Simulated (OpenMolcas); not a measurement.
# Pd³⁺ with 4 ligands (chloride): CASSCF and CASPT2 levels and susceptibility, part 2 of 2

Aim: the ligand-field states of Pd³⁺ in this surrounding, its lowest levels with spin-orbit coupling and its magnetic susceptibility.

OpenMolcas 26.06; ANO-RCC-VDZP, DKH2, active space 7 electrons in 5 orbitals (4d), orbitals: per spin and parity. Surroundings: 4 ligands (chloride) in tetrahedron coordination (Td) at 2.34 Å. A charge of +0.25 e stands 2.8 Å behind each ligand. Ligand basis ANO-RCC-VDZP.

### 6 CASPT2: IPEA 0.25, imaginary shift 0.1 (closed shells correlated: 4s 4p of the metal, with ligand shells; the Frozen line counts the rest)

File a.inp:

```
>>> COPY JOB001 $Project.JobIph
&CASPT2
Multistate=10 1 2 3 4 5 6 7 8 9 10
NoMult
Frozen=34
IPEA=0.25
Imaginary=0.1
MaxIter=60
WThr=0.0 0.3 0.05
PrWF=0.5
NoMix
>>> COPY JOB002 $Project.JobIph
&CASPT2
Multistate=40 1 2 3 4 5 6 7 8 9 10 11 12 13 14 15 16 17 18 19 20 21 22
23 24 25 26 27 28 29 30 31 32 33 34 35 36 37 38 39 40
NoMult
Frozen=34
IPEA=0.25
Imaginary=0.1
MaxIter=60
WThr=0.0 0.3 0.05
PrWF=0.5
NoMix
```

Standard output:

```text
Orbital specifications:
      -----------------------

      Symmetry species                           1
                                                 a
      Frozen orbitals                           34
      Inactive orbitals                         20
      Active orbitals                            5
      Secondary orbitals                        56
      Deleted orbitals                           0
      Number of basis functions                115
Type of calculation                        SS-CASPT2
      Fock operator                              state-specific
      IPEA shift                                 0.25
      Real shift                                 0.00
      Imaginary shift                            0.10
      The input orbitals will be transformed to quasi-canonical
Reference energy:       -6885.8758409114
      E2 (Non-variational):      -1.1341409285
      Shift correction:          -0.0025341455
      E2 (Variational):          -1.1366750741
      Total energy:           -6887.0125159854
      Residual norm:              0.0000002144
      Reference weight:           0.69082
      Contributions to the CASPT2 correlation energy
      Active & Virtual Only:         -0.0930546009
      One Inactive Excited:          -0.3379135169
      Two Inactive Excited:          -0.7031728107
Reference energy:       -6885.8406963193
      E2 (Non-variational):      -1.1253184390
      Shift correction:          -0.0047778534
      E2 (Variational):          -1.1300962924
      Total energy:           -6886.9707926118
      Residual norm:              0.0000005707
      Reference weight:           0.67071
      Contributions to the CASPT2 correlation energy
      Active & Virtual Only:         -0.0879015340
      One Inactive Excited:          -0.3334374126
      Two Inactive Excited:          -0.7039794925
::    CASPT2 Root  1     Total energy:  -6887.01251599
::    CASPT2 Root  2     Total energy:  -6886.97079261
::    CASPT2 Root  3     Total energy:  -6886.96496026
::    CASPT2 Root  4     Total energy:  -6886.96890294
::    CASPT2 Root  5     Total energy:  -6886.95013129
::    CASPT2 Root  6     Total energy:  -6886.95152663
::    CASPT2 Root  7     Total energy:  -6886.95046119
::    CASPT2 Root  8     Total energy:  -6886.92668056
::    CASPT2 Root  9     Total energy:  -6886.94144084
::    CASPT2 Root 10     Total energy:  -6886.92896916
Orbital specifications:
      -----------------------

      Symmetry species                           1
                                                 a
      Frozen orbitals                           34
      Inactive orbitals                         20
      Active orbitals                            5
      Secondary orbitals                        56
      Deleted orbitals                           0
      Number of basis functions                115
Type of calculation                        SS-CASPT2
      Fock operator                              state-specific
      IPEA shift                                 0.25
      Real shift                                 0.00
      Imaginary shift                            0.10
      The input orbitals will be transformed to quasi-canonical
Reference energy:       -6885.8321634121
      E2 (Non-variational):      -1.1679409103
      Shift correction:          -0.0036914333
      E2 (Variational):          -1.1716323435
      Total energy:           -6887.0037957556
      Residual norm:              0.0000001981
      Reference weight:           0.66553
      Contributions to the CASPT2 correlation energy
      Active & Virtual Only:         -0.0822408648
      One Inactive Excited:          -0.3623129846
      Two Inactive Excited:          -0.7233870609
Reference energy:       -6885.8321634121
      E2 (Non-variational):      -1.1668550003
      Shift correction:          -0.0036320409
      E2 (Variational):          -1.1704870412
      Total energy:           -6887.0026504533
      Residual norm:              0.0000001808
      Reference weight:           0.66679
      Contributions to the CASPT2 correlation energy
      Active & Virtual Only:         -0.0822343387
      One Inactive Excited:          -0.3620225274
      Two Inactive Excited:          -0.7225981342
::    CASPT2 Root  1     Total energy:  -6887.00379576
::    CASPT2 Root  2     Total energy:  -6887.00265045
::    CASPT2 Root  3     Total energy:  -6887.00257393
::    CASPT2 Root  4     Total energy:  -6887.00012064
::    CASPT2 Root  5     Total energy:  -6886.99962739
::    CASPT2 Root  6     Total energy:  -6886.99288238
::    CASPT2 Root  7     Total energy:  -6886.99344451
::    CASPT2 Root  8     Total energy:  -6886.99347215
::    CASPT2 Root  9     Total energy:  -6886.99934141
::    CASPT2 Root 10     Total energy:  -6886.97183847
::    CASPT2 Root 11     Total energy:  -6886.97173210
::    CASPT2 Root 12     Total energy:  -6886.97182671
::    CASPT2 Root 13     Total energy:  -6886.98570265
::    CASPT2 Root 14     Total energy:  -6886.98733253
::    CASPT2 Root 15     Total energy:  -6886.97631785
::    CASPT2 Root 16     Total energy:  -6886.97624862
::    CASPT2 Root 17     Total energy:  -6886.97600515
::    CASPT2 Root 18     Total energy:  -6886.98219779
::    CASPT2 Root 19     Total energy:  -6886.98233567
::    CASPT2 Root 20     Total energy:  -6886.98358910
::    CASPT2 Root 21     Total energy:  -6886.96020908
::    CASPT2 Root 22     Total energy:  -6886.96010854
::    CASPT2 Root 23     Total energy:  -6886.95979548
::    CASPT2 Root 24     Total energy:  -6886.94990248
::    CASPT2 Root 25     Total energy:  -6886.92768526
::    CASPT2 Root 26     Total energy:  -6886.92527562
::    CASPT2 Root 27     Total energy:  -6886.92650474
::    CASPT2 Root 28     Total energy:  -6886.94707422
::    CASPT2 Root 29     Total energy:  -6886.94719903
::    CASPT2 Root 30     Total energy:  -6886.93806291
```

Time for this run: 3.1 min (1 thread of Arm Neoverse V2, shared host).

SS-CASPT2: lowest energy less the reference's lowest, -1.1367 hartree; reference weights 0.566 to 0.691, a spread that points to intruder states, a small active space or orbitals unfit for some roots.

Spin-free states, with their symmetry labels:

| state | degeneracy | E (cm-1) |
| --- | --- | --- |
| 4A2 | 1 | 0 |
| doublet | 3 | 2087 |
| 2E | 2 | 2775 |
| doublet | 1 | 2891 |
| doublet | 3 | 4225 |
| 2E | 2 | 5706 |
| doublet | 3 | 6542 |
| doublet | 3 | 7973 |
| doublet | 3 | 8936 |
| 4T2 | 3 | 9722 |
| doublet | 1 | 11480 |
| doublet | 3 | 12272 |
| 2E | 2 | 13451 |
| 4T1 | 3 | 13566 |
| doublet | 3 | 15013 |
| doublet | 3 | 17232 |
| 4T1 | 3 | 17591 |
| doublet | 3 | 18881 |
| 2E | 2 | 29293 |
| doublet | 3 | 31399 |

With spin-orbit coupling:

| E (cm-1) | Degeneracy | Label | 2S+1 | g |
| --- | --- | --- | --- | --- |
| 0 | 4 | Γ8 | 4 |  |
| 1210 | 2 |  | 2 | 1.59 1.59 1.59 |
| 1920 | 4 | Γ8 | 2 |  |
| 2860 | 4 | Γ8 | 2 |  |
| 4030 | 2 |  | 2 | 1.05 1.05 1.05 |
| 4230 | 2 |  | 2 | 0.21 0.21 0.21 |
| 4660 | 4 | Γ8 | 2 |  |
| 6210 | 4 | Γ8 | 2 |  |
| 7340 | 2 |  | 2 | 0.21 0.21 0.21 |
| 7450 | 4 | Γ8 | 2 |  |
| 8320 | 4 | Γ8 | 2 |  |
| 9050 | 2 |  | 2 | 0.41 0.41 0.41 |
| 9110 | 4 | Γ8 | 2 |  |
| 9540 | 2 |  | 2 | 0.10 0.10 0.10 |
| 10050 | 4 | Γ8 | 4 |  |
| 10210 | 2 |  | 4 | 1.66 1.66 1.66 |
| 10400 | 2 |  | 4 | 2.37 2.37 2.37 |
| 10510 | 4 | Γ8 | 4 |  |
| 12070 | 2 |  | 2 | 0.83 0.83 0.83 |
| 12550 | 2 |  | 2 | 0.50 0.50 0.50 |
| 12830 | 4 | Γ8 | 2 |  |
| 13330 | 2 |  | 4 | 3.20 3.20 3.20 |
| 13800 | 4 | Γ8 | 4 |  |
| 14100 | 4 | Γ8 | 4 |  |

Powder χT (cm³ K/mol): 2.07 at 2 K, 2.07 at 5 K, 2.08 at 10 K, 2.08 at 20 K, 2.08 at 50 K, 2.09 at 100 K, 2.10 at 150 K, 2.10 at 200 K, 2.11 at 250 K, 2.11 at 300 K.

### 7 The methods side by side

A. CASSCF
B. SS-CASPT2, IPEA 0.25, imaginary shift 0.1 (closed shells correlated: 4s 4p of the metal, with ligand shells; the Frozen line counts the rest)

| method | ground state | first state of that spin (cm-1) | first gap with spin-orbit (cm-1) | χT at 300 K |
| --- | --- | --- | --- | --- |
| A | 4A2 | 4T2 7713 | 6907.9 | 2.37 |
| B | 4A2 | 4T2 9722 | 1208.3 | 2.11 |

### 8 What came out

This closing draws on all 2 parts.

```
                                            quantity                                                                                                                                          value
                                              method  SS-CASPT2, IPEA 0.25, imaginary shift 0.1 (closed shells correlated: 4s 4p of the metal, with ligand shells; the Frozen line counts the rest)
                              spin-free ground state                                                                                                                4A2, 1-fold in its orbital part
first state of the same spin within the active space                                                                                                                               4T2 at 9720 cm⁻¹
                                        lowest level                                                                                                                                      4-fold Γ8
                                          next level                                                                                                                                    1208.3 cm⁻¹
                                         χT at 300 K                                                                                                                                 2.11 cm³ K/mol
                           effective moment at 300 K                                                                                                                                        4.11 μB
```

Cost by method:

| method | time of its own steps | time with the reference |
| --- | --- | --- |
| A. CASSCF | 39 s | 39 s |
| B. SS-CASPT2, IPEA 0.25, imaginary shift 0.1, +4s 4p | 3.1 min | 3.7 min |

Times are of one thread on a shared host.

In words: The spin-free ground state (4A2) is 1-fold and keeps the highest spin of the shell. χT at 300 K is 2.11, against 1.88 cm³ K/mol for the spin alone, so orbital moment adds to it. CASPT2 does not keep the components of a term degenerate, and the means are used. Reference weights range from 0.57 to 0.69, which points to intruder states or a small active space for some roots.
